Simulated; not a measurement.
# BeAu: from a guess to a relaxed structure

Where does this trial cell of BeAu go when cell and atoms are let free?

Program: an electronic-structure code. Level of theory: DFT PBE, scalar-relativistic, plane waves, PAW. These are calculated values, not measurements.

### Step 1. The starting structure

The structure is cubic, space group Fm-3m (No. 225). Conventional cell: a = 4.672 Å, b = 4.672 Å, c = 4.672 Å, α = 90.00°, β = 90.00°, γ = 90.00°. Around Be (site symmetry m-3m) lie 6 Au at 2.34 Å. Au (site symmetry m-3m) has 6 Be at 2.34 Å as nearest neighbours.

As a file:

```
CELL_PARAMETERS angstrom
0.00000 2.33587 2.33587
2.33587 0.00000 2.33587
2.33587 2.33587 0.00000
ATOMIC_POSITIONS crystal
Be 0.50000 0.50000 0.50000
Au 0.00000 0.00000 0.00000
```

The cell is invented: random cell by space group and Wyckoff sites (Fm-3m, No. 225). Its size is a rough estimate.

### Step 2. Probe: one point on a coarse mesh

Contents of input.yaml:

```yaml
crystal:
  lattice:
    - [0.0, 2.3358732, 2.3358732]
    - [2.3358732, 0.0, 2.3358732]
    - [2.3358732, 2.3358732, 0.0]
  atoms:
    - { symbol: Be, position: [0.5, 0.5, 0.5] }
    - { symbol: Au, position: [0.0, 0.0, 0.0] }
basis:
  ecutwfc: 420
kpoints:
  mp_grid: { grid: [6, 6, 6] }
hamiltonian:
  xc: pbe
scf:
  occupations: { method: gaussian, width: 0.1 }
  lower_state_search: "off"
output:
  forces: true
  stress: true
  eigenvalues: true
```

On the command line:

```console
> dft run input.yaml --threads 1 --pin off --max-ram 2048MiB --backend cpu --events-out ev --progress --plain --runs-dir out
```

Standard output (excerpt; [...] marks lines left out):

```text
Warning: RAYON_NUM_THREADS=1 ignored (pool sized by the plan → 1); use --threads N
[...]
Pseudopotentials: kind: paw
Pseudopotential: Be, paw, valence charge 2, recommended cutoff 420 eV (normal), Be.paw
Pseudopotential: Au, paw, valence charge 19, recommended cutoff 420 eV (normal), Au.paw
Functional definition: PBE
[...]
Crystal: 2 atoms, lattice volume = 25.490 Å³
Basis set: ecut = 420 eV, 531 PW (Γ), exchange–correlation on 48×48×48 points (8 copies of the dense FFT grid, shifted against one another)
Bands: 15, of which v1, the nominal top of the filled ones, is band 11 counted from 1 (10 counted from 0)
Symmetry: 48 space group operations
Space group: Fm-3m (ITA 225), of the structure as read, at distance tolerance 2.9e-5 Å
k-points: 16 of 216
[...]
SCF iter   1: F=—  HF=-13241.731131 eV  |F-HF|=—  |Δ(HF+E_count)|=         —  Δρ=2.79e-3  dr2=1.15e-3  ethr=1.77e-3  ⟨swp⟩=5.2  Hψ=1226  notcnv=0
[...]
SCF iter   6: F=-13241.731117 eV  HF=-13241.731117 eV  |F-HF|=6.10e-8  |Δ(HF+E_count)|=   2.75e-7  Δρ=1.45e-5  dr2=7.51e-8  ethr=4.76e-10  ⟨swp⟩=4.3  Hψ=992  notcnv=0
[...]
SCF converged after 6 iterations
Free energy (F): -13241.731117 eV
[...]
E sigma→0 (E₀):  -13241.726269 eV
Entropy (-TS):   -0.009696 eV (-4.848 meV/atom)
Fermi energy:    16.655381 eV
[...]
--- Forces (eV/Å), atoms counted from 1 ---
  atom   1  Be     0.00000000     0.00000000    -0.00000000
  atom   2  Au    -0.00000000     0.00000000     0.00000000
[...]
--- Stress (GPa, compression-positive) ---
       16.821843       0.000000      -0.000000
       -0.000000      16.821843      -0.000000
        0.000000       0.000000      16.821843
  P = ⅓ Tr σ = 16.8218 GPa (168.218 kbar)
--- Band table (eV; the first three rows and the last of 16) ---
  k-point 0: bands = ["-89.8748", "-41.2818", "-41.2818", "-41.2818", "6.0543", "11.1836", "11.1836", "11.1836", "11.5922", "11.5922", "21.7893", "21.7893", "21.7893", "28.0396", "33.6038"]
[...]
```

Run time: 0.65 s. Hardware: 1 thread of Arm Neoverse V1, shared host; peak memory 0.26 GiB.

The probe gives pressure 16.8 GPa, largest force 0.00 eV/Å, gap on this mesh none (metal). A guess like this is first relaxed loosely on the coarse mesh.

### Step 3. Coarse relaxation

Changes to input.yaml since step 2:

```diff
@@ -21 +21,6 @@
   eigenvalues: true
+relax:
+  adjacent_minimum: "off"
+  f_tol: 0.04
+  max_steps: 70
+  cell: { stress_tol: 0.4 }
```

On the command line:

```console
> dft run input.yaml --threads 1 --pin off --max-ram 2048MiB --backend cpu --events-out ev --progress --plain --runs-dir out
```

Standard output:

```text
Warning: RAYON_NUM_THREADS=1 ignored (pool sized by the plan → 1); use --threads N
Engine: dft, aarch64-unknown-linux-gnu
[... 4 set-up lines as earlier in the session ...]
  parameter kappa = 0.804
  parameter beta = 0.06672455060314922
  exchange = pbe_x(kappa = kappa, mu = beta*pi^2/3)
  correlation = pbe_c(beta = beta)
Crystal: 2 atoms, lattice volume = 25.490 Å³
Basis set: ecut = 420 eV, 531 PW (Γ), exchange–correlation on 48×48×48 points (8 copies of the dense FFT grid, shifted against one another)
Bands: 15, of which v1, the nominal top of the filled ones, is band 11 counted from 1 (10 counted from 0)
[... 2 set-up lines as earlier in the session ...]
k-points: 16 of 216
Non-local potential: Be, projectors of the file, l = 0: 2, l = 1: 2, l = 2: 1
Non-local potential: Au, projectors of the file, l = 0: 3, l = 1: 2, l = 2: 2, l = 3: 1
PAW form: soft (Blöchl's): semilocal exchange-correlation on the pseudo side does not see the compensation charge
PAW one-centre angular grid: Be, 110 points (default); XC on 64 Gauss nodes
PAW one-centre angular grid: Au, 590 points (default); XC on 64 Gauss nodes
Initial density: superposition of atomic densities (neutral atoms: chi_scale 0, normalization atom), corrected by the library's trained network
Initial wavefunctions: pseudopotential atomic-orbital guess
Functional: x = pbe(κ = 0.804, μ = 0.2195149727645171), c = pbe(β = 0.06672455060314922)
SCF iter   1: F=—  HF=-13241.731131 eV  |F-HF|=—  |Δ(HF+E_count)|=         —  Δρ=2.79e-3  dr2=1.15e-3  ethr=1.77e-3  ⟨swp⟩=5.2  Hψ=1226  notcnv=0
preconditioner: auto → none  [metal: Δε(μ)=0.039 eV  Ē_g=12.431 eV  σ=0.100 eV  W_gap=0.22  n_scr=8 (ndim 8)  ℏωp=26.5 eV  f_vac=0.000  D(μ)=1.95/eV (n_scr^D=14)  sad-step TF]
SCF iter   2: F=—  HF=-13241.731173 eV  |F-HF|=—  |Δ(HF+E_count)|=   4.23e-5  Δρ=1.63e-3  dr2=3.98e-4  ethr=5.49e-6  ⟨swp⟩=1.9  Hψ=418  notcnv=0
SCF iter   3: F=—  HF=-13241.731139 eV  |F-HF|=—  |Δ(HF+E_count)|=   3.34e-5  Δρ=3.21e-4  dr2=3.72e-5  ethr=1.89e-6  ⟨swp⟩=1.3  Hψ=260  notcnv=0
SCF iter   4: F=—  HF=-13241.731116 eV  |F-HF|=—  |Δ(HF+E_count)|=   2.29e-5  Δρ=1.23e-4  dr2=2.64e-6  ethr=1.77e-7  ⟨swp⟩=2.1  Hψ=333  notcnv=0
SCF iter   5: F=—  HF=-13241.731117 eV  |F-HF|=—  |Δ(HF+E_count)|=   5.83e-7  Δρ=5.89e-5  dr2=1.14e-6  ethr=1.26e-8  ⟨swp⟩=2.4  Hψ=336  notcnv=0
SCF iter   6: F=-13241.731117 eV  HF=-13241.731117 eV  |F-HF|=6.10e-8  |Δ(HF+E_count)|=   2.75e-7  Δρ=1.45e-5  dr2=7.51e-8  ethr=4.76e-10  ⟨swp⟩=4.3  Hψ=992  notcnv=0
SCF 1 converged in 6 iterations: F = -13241.731117 eV  dr2 = 7.51e-8
relax step   1: F+E_penalty+E_count = -13241.73111671 eV  Δ(F+E_penalty+E_count) = +0.000e0 eV  max|allowed force component| = 9.368e-31 eV/Å  Δτ_max = 0.0000 Å  P = +16.822 GPa  Ω = 25.490 Å³  (6 SCF iters, dr2 threshold 1.00e-7 eV, accepted)
Crystal: 2 atoms, lattice volume = 28.983 Å³
Basis set: ecut = 420 eV, 537 PW (Γ), exchange–correlation on 48×48×48 points (8 copies of the dense FFT grid, shifted against one another)
Initial density: handed on by an earlier stage of this run
Initial wavefunctions: those handed on with the density
iter 1 solved again at ethr=7.58e-4 eV; its pass at ethr=3.10e-3 eV (dr2=1.59e-1 eV) is discarded
SCF iter   1: F=—  HF=-13241.929514 eV  |F-HF|=—  |Δ(HF+E_count)|=         —  Δρ=1.86e-2  dr2=1.63e-1  ethr=7.58e-4  ⟨swp⟩=1.0  Hψ=1533  notcnv=0
preconditioner: auto → Kerker (q_TF=auto, 2.586 Å⁻¹)  [metal: Δε(μ)=0.083 eV  Ē_g=11.552 eV  σ=0.100 eV  W_gap=0.43  n_scr=14 (ndim 8)  ℏωp=24.9 eV  f_vac=0.000  D(μ)=1.89/eV (n_scr^D=14)]
SCF iter   2: F=—  HF=-13241.888935 eV  |F-HF|=—  |Δ(HF+E_count)|=   4.06e-2  Δρ=8.83e-3  dr2=3.11e-2  ethr=7.58e-4  ⟨swp⟩=2.2  Hψ=327  notcnv=0
preconditioner: auto → none  [insulator: Δε(μ)=0.116 eV  Ē_g=11.413 eV  σ=0.100 eV  W_gap=0.57  n_scr=14 (ndim 8)  ℏωp=24.9 eV  f_vac=0.000  D(μ)=1.85/eV (n_scr^D=14)  ε∞_Penn≈5.7]
SCF iter   3: F=—  HF=-13241.878701 eV  |F-HF|=—  |Δ(HF+E_count)|=   1.02e-2  Δρ=1.15e-3  dr2=3.65e-4  ethr=1.48e-4  ⟨swp⟩=2.1  Hψ=383  notcnv=0  defer=1
SCF iter   4: F=—  HF=-13241.878885 eV  |F-HF|=—  |Δ(HF+E_count)|=   1.84e-4  Δρ=4.90e-4  dr2=6.68e-5  ethr=1.74e-6  ⟨swp⟩=2.1  Hψ=432  notcnv=0  defer=1
SCF iter   5: F=—  HF=-13241.878876 eV  |F-HF|=—  |Δ(HF+E_count)|=   9.43e-6  Δρ=2.65e-5  dr2=2.01e-7  ethr=3.18e-7  ⟨swp⟩=2.8  Hψ=401  notcnv=0  defer=1
SCF iter   6: F=-13241.878875 eV  HF=-13241.878875 eV  |F-HF|=4.92e-9  |Δ(HF+E_count)|=   7.91e-8  Δρ=3.97e-6  dr2=6.03e-9  ethr=9.52e-10  ⟨swp⟩=6.1  Hψ=1134  notcnv=0
SCF 2 converged in 6 iterations: F = -13241.878875 eV  dr2 = 6.03e-9
relax step   2: F+E_penalty+E_count = -13241.87887544 eV  Δ(F+E_penalty+E_count) = -1.478e-1 eV  max|allowed force component| = 6.081e-31 eV/Å  Δτ_max = 0.0000 Å  P = -1.113 GPa  Ω = 28.983 Å³  energy of the carried Pulay correction = -1.112e-3 eV  (6 SCF iters, dr2 threshold 2.00e-7 eV, accepted)
Crystal: 2 atoms, lattice volume = 28.739 Å³
iter 1 solved again at ethr=2.64e-6 eV; its pass at ethr=3.10e-3 eV (dr2=5.53e-4 eV) is discarded
SCF iter   1: F=—  HF=-13241.880152 eV  |F-HF|=—  |Δ(HF+E_count)|=         —  Δρ=1.21e-3  dr2=6.71e-4  ethr=2.64e-6  ⟨swp⟩=2.4  Hψ=1435  notcnv=0
preconditioner: auto → none  [insulator: Δε(μ)=0.138 eV  Ē_g=11.369 eV  σ=0.100 eV  W_gap=0.66  n_scr=14 (ndim 8)  ℏωp=25.0 eV  f_vac=0.000  D(μ)=1.87/eV (n_scr^D=14)  ε∞_Penn≈5.8]
SCF iter   2: F=—  HF=-13241.880023 eV  |F-HF|=—  |Δ(HF+E_count)|=   1.29e-4  Δρ=8.80e-4  dr2=2.10e-4  ethr=2.64e-6  ⟨swp⟩=2.1  Hψ=347  notcnv=0
SCF iter   3: F=—  HF=-13241.879963 eV  |F-HF|=—  |Δ(HF+E_count)|=   6.05e-5  Δρ=2.04e-4  dr2=7.62e-6  ethr=9.99e-7  ⟨swp⟩=2.4  Hψ=369  notcnv=0
SCF iter   4: F=—  HF=-13241.879962 eV  |F-HF|=—  |Δ(HF+E_count)|=   8.89e-7  Δρ=1.98e-5  dr2=2.66e-8  ethr=9.52e-10  ⟨swp⟩=3.9  Hψ=1102  notcnv=0
SCF iter   5: F=-13241.879962 eV  HF=-13241.879962 eV  |F-HF|=3.09e-9  |Δ(HF+E_count)|=   1.42e-8  Δρ=4.68e-6  dr2=4.64e-9  ethr=1.27e-10  ⟨swp⟩=1.7  Hψ=720  notcnv=0
SCF 3 converged in 5 iterations: F = -13241.879962 eV  dr2 = 4.64e-9
relax step   3: F+E_penalty+E_count = -13241.87996163 eV  Δ(F+E_penalty+E_count) = -1.086e-3 eV  max|allowed force component| = 5.752e-31 eV/Å  Δτ_max = 0.0000 Å  P = -0.211 GPa  Ω = 28.739 Å³  energy of the carried Pulay correction = -1.039e-3 eV  (5 SCF iters, dr2 threshold 2.00e-7 eV, accepted)
Initial wavefunctions: pseudopotential atomic-orbital guess (no wavefunctions were taken with the density)
iter 1 solved again at ethr=8.04e-8 eV; its pass at ethr=3.10e-3 eV (dr2=1.69e-5 eV) is discarded
SCF iter   1: F=—  HF=-13241.879840 eV  |F-HF|=—  |Δ(HF+E_count)|=         —  Δρ=1.05e-3  dr2=8.32e-6  ethr=8.04e-8  ⟨swp⟩=3.0  Hψ=1862  notcnv=0
preconditioner: auto → none  [insulator: Δε(μ)=0.135 eV  Ē_g=11.384 eV  σ=0.100 eV  W_gap=0.65  n_scr=14 (ndim 8)  ℏωp=25.0 eV  f_vac=0.000  D(μ)=1.88/eV (n_scr^D=14)  ε∞_Penn≈5.8]
SCF iter   2: F=—  HF=-13241.880758 eV  |F-HF|=—  |Δ(HF+E_count)|=   9.17e-4  Δρ=5.25e-4  dr2=2.02e-6  ethr=3.96e-8  ⟨swp⟩=1.1  Hψ=241  notcnv=0
SCF iter   3: F=—  HF=-13241.881055 eV  |F-HF|=—  |Δ(HF+E_count)|=   2.97e-4  Δρ=2.71e-5  dr2=1.71e-7  ethr=9.60e-9  ⟨swp⟩=2.2  Hψ=321  notcnv=0
SCF iter   4: F=—  HF=-13241.881055 eV  |F-HF|=—  |Δ(HF+E_count)|=   2.03e-7  Δρ=1.03e-5  dr2=1.56e-8  ethr=8.16e-10  ⟨swp⟩=2.4  Hψ=379  notcnv=0
SCF iter   5: F=-13241.881055 eV  HF=-13241.881055 eV  |F-HF|=2.83e-9  |Δ(HF+E_count)|=   4.88e-8  Δρ=2.30e-6  dr2=4.44e-10  ethr=6.10e-12  ⟨swp⟩=2.9  Hψ=875  notcnv=0
SCF 4 converged in 5 iterations: F = -13241.881055 eV  dr2 = 4.44e-10
relax step   4: F+E_penalty+E_count = -13241.88105507 eV  Δ(F+E_penalty+E_count) = -1.093e-3 eV  max|allowed force component| = 3.451e-31 eV/Å  Δτ_max = 0.0000 Å  P = -0.194 GPa  Ω = 28.739 Å³  stress off target by 1.94e-1 GPa  SCF on the basis re-selected at this cell (its energy is not comparable with the rows above)  (5 SCF iters)
basis re-selected at this cell: Δ(F+E_penalty+E_count) = -1.093e-3 eV, ΔP = +0.016 GPa vs the last step (what re-selecting the basis moved, of the pressure what is left beyond the Pulay correction that the steps carried, after the strain that the cell walked since its last selection, with what the two solves' SCF thresholds leave and, on support functions, any second-order correction that the steps lacked; it is no measure of the basis error at this ecutwfc). This SCF's stress stands 1.94e-1 GPa from its target on what of the cell is left free (relax.cell.stress_tol is 4.00e-1 GPa) and its largest allowed force component is 3.45e-31 eV/Å (relax.f_tol is 4.00e-2 eV/Å): within both
SCF converged after 5 iterations
Free energy (F): -13241.881055 eV
Harris-Foulkes:  -13241.881055 eV  (|F-HF|=2.83e-9)
Internal energy: -13241.871672 eV  (E = F + TS)
E sigma→0 (E₀):  -13241.876364 eV
Entropy (-TS):   -0.009383 eV (-4.691 meV/atom)
Fermi energy:    14.185232 eV
--- Per-component energies (eV) ---
  E_band       = -319.620078
  E_kinetic    = 622.931783
  E_local      = -2294.063073  (includes V_loc(G=0)·N_el)
  E_nonlocal   = 75.819353
  E_hartree    = 966.700971
  E_xc         = -247.615094
  E_vxc        = -295.850056  (∫ρ·V_xc dr)
  E_paw        = -9765.025289  (= ΣΔE_a)
  E_vpaw       = -361.860290  (= ΣTr[D̂ρ^β])
  E_aug_tail   = 0.001371  (compensation charges beyond the density's cutoff)
  E_ewald      = -2600.621695
  E_smearing   = -0.009383  (= −TS)
  E_closure    = 0.000000  (closes the sum)
  Σ components = -13241.881055   (vs F -13241.881055, Δ=0.00e0)
--- Forces (eV/Å), atoms counted from 1 ---
  atom   1  Be     0.00000000     0.00000000     0.00000000
  atom   2  Au    -0.00000000     0.00000000    -0.00000000
  max |Σ_I F_I| component: 2.96e-31 eV/Å
--- Stress (GPa, compression-positive) ---
       -0.194289       0.000000       0.000000
        0.000000      -0.194289       0.000000
        0.000000      -0.000000      -0.194289
  P = ⅓ Tr σ = -0.1943 GPa (-1.943 kbar)
--- Band table (eV; the first three rows and the last of 16) ---
  k-point 0: bands = ["-91.9097", "-43.3133", "-43.3133", "-43.3133", "4.6119", "9.3088", "9.3088", "9.3088", "9.6008", "9.6008", "19.1920", "19.1920", "19.1920", "25.6135", "29.0535"]
  k-point 1: bands = ["-91.9095", "-43.3193", "-43.3143", "-43.3143", "5.1639", "9.1621", "9.2528", "9.2528", "9.6222", "9.6222", "17.9495", "19.8334", "19.8334", "25.0438", "28.0632"]
  k-point 2: bands = ["-91.9092", "-43.3313", "-43.3162", "-43.3162", "6.4822", "8.8140", "8.8140", "9.2178", "10.0991", "10.0991", "14.7885", "21.2452", "21.2452", "23.7489", "25.1829"]
  k-point 15: bands = ["-91.9089", "-43.3331", "-43.3264", "-43.3230", "7.5529", "8.6349", "9.3895", "9.4390", "10.6661", "13.0876", "13.1841", "15.0148", "16.4942", "23.6685", "25.7968"]
--- Relaxed structure (3 steps of the walk, 3 accepted, 1 SCFs on fresh bases) ---
  F+E_penalty+E_count = -13241.88105507 eV   max|allowed force component| = 3.451e-31 eV/Å   (the final SCF, on the basis selected at the relaxed cell)
  cell:  # Å, volume = 28.7386 Å³
    - [-2.929838918914965e-34, 2.4311509947440744, 2.4311509947440744]
    - [2.4311509947440744, 1.7069496310200225e-33, 2.4311509947440744]
    - [2.4311509947440744, 2.4311509947440744, 3.8215290246716774e-35]
  atoms:
    - { symbol: Be, position: [0.5, 0.5, 0.5] }
    - { symbol: Au, position: [3.0059934712689025e-35, -2.275966485389328e-35, -3.134821762894707e-35] }
```

Run time: 2.6 s. Hardware: 1 thread of Arm Neoverse V1, shared host; peak memory 0.27 GiB.

Step by step:

| step | energy from step 1 (eV/cell) | largest force component (eV/Å) | pressure (GPa) | volume (Å³) |
| --- | --- | --- | --- | --- |
| 1 | 0.0000 | 0.0000 | 16.82 | 25.49 |
| 2 | -0.1478 | 0.0000 | -1.11 | 28.98 |
| 3 | -0.1488 | 0.0000 | -0.21 | 28.74 |
| 4 | -0.1499 | 0.0000 | -0.19 | 28.74 |

Step 1 is the start. Step 4 repeats the geometry before it on a plane-wave basis chosen anew for that cell, so its energy need not be comparable with the rows above.

Lengths and angles in the start's conventional setting:

|  | before | after | change |
| --- | --- | --- | --- |
| a (Å) | 4.672 | 4.862 | +4.1 % |
| b (Å) | 4.672 | 4.862 | +4.1 % |
| c (Å) | 4.672 | 4.862 | +4.1 % |
| volume (Å³/atom) | 12.75 | 14.37 | +12.7 % |
| shortest distance (Å) | 2.336 | 2.431 | +4.1 % |
| space group (0.01 Å) | Fm-3m | Fm-3m | same |

Forces and stress were held to the start's 48 operations: a distortion of lower symmetry was not tested.

(Continued in part 2 of 2.)
